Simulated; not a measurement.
# ZrO5: the cost of one run

Program: an electronic-structure code. Level of theory: DFT PBE, scalar-relativistic, plane waves, PAW. These are calculated values, not measurements.

1 further run of the same task is left out (it didn't finish).

## 1. The system as given

It takes space group P-62m (No. 189, hexagonal). The conventional cell has a = 3.831 Å, b = 3.831 Å, c = 4.948 Å, α = 90.00°, β = 90.00°, γ = 120.00°. Around Zr (site symmetry -62m) lie 6 O at 2.21 Å. O (site symmetry m2m) has 2 O at 1.58 Å as nearest neighbours. Around O (site symmetry -6) lie 3 Zr at 2.21 Å and 3 O at 2.21 Å.

As a file:

```
Zr O
1.0
     3.83132    0.00000    0.00000
    -1.91566    3.31802    0.00000
     0.00000    0.00000    4.94756
Zr O
1 5
Direct
  0.00000 0.00000 0.00000
  0.76165 0.00000 0.50000
  0.00000 0.76165 0.50000
  0.23835 0.23835 0.50000
  0.33333 0.66667 0.00000
  0.66667 0.33333 0.00000
```

The cell was relaxed beforehand at this level, from a database cell with other species swapped in; it is a trial structure. At a tolerance of 0.05 Å it has space group P-62m (No. 189); it has 10.48 Å³/atom, an uncorrected energy of -0.54 eV/atom over the elements.

## 2. Electronic structure at the relaxed geometry

Input file input.yaml:

```yaml
crystal:
  lattice:
    - [3.8313249542, 0.0, 0.0]
    - [-1.9156624771, 3.3180247405, 0.0]
    - [0.0, 0.0, 4.9475643005]
  atoms:
    - { symbol: Zr, position: [0.0, 0.0, 0.0] }
    - { symbol: O, position: [0.7616504341, 0.0, 0.5] }
    - { symbol: O, position: [0.0, 0.7616504341, 0.5] }
    - { symbol: O, position: [0.2383495659, 0.2383495659, 0.5] }
    - { symbol: O, position: [0.3333333333, 0.6666666667, 0.0] }
    - { symbol: O, position: [0.6666666667, 0.3333333333, 0.0] }
basis:
  ecutwfc: 420
kpoints:
  mp_grid: { grid: [12, 12, 8] }
  band_path:
    path:
      - [[0.0, 0.0, 0.0], [0.5, 0.0, 0.0], [0.33333333, 0.33333333, 0.0], [0.0, 0.0, 0.0], [0.0, 0.0, 0.5], [0.5, 0.0, 0.5], [0.33333333, 0.33333333, 0.5], [0.0, 0.0, 0.5]]
      - [[0.5, 0.0, 0.5], [0.5, 0.0, 0.0]]
      - [[0.33333333, 0.33333333, 0.5], [0.33333333, 0.33333333, 0.0]]
    npoints: 14
hamiltonian:
  xc: pbe
scf:
  occupations: { method: gaussian, width: 0.1 }
  n_extra_bands: 15
output:
  forces: true
  stress: true
  eigenvalues: true
  populations: true
  dos: { projected: true, de: 0.02, nscf_kmesh: { grid: [15, 15, 10] } }
  bader: true
  write_density: true
  write_potential: true
  elf: true
  volumetric_format: npy
```

Launch:

```bash
> dft run input.yaml --threads 1 --pin off --max-ram 2560MiB --backend cpu --events-out ev --progress --plain --runs-dir out
```

Q: Estimate wall time and peak memory on 1 thread of Arm Neoverse V1, shared host.

About 1.9 min, with a peak of 0.48 GiB.
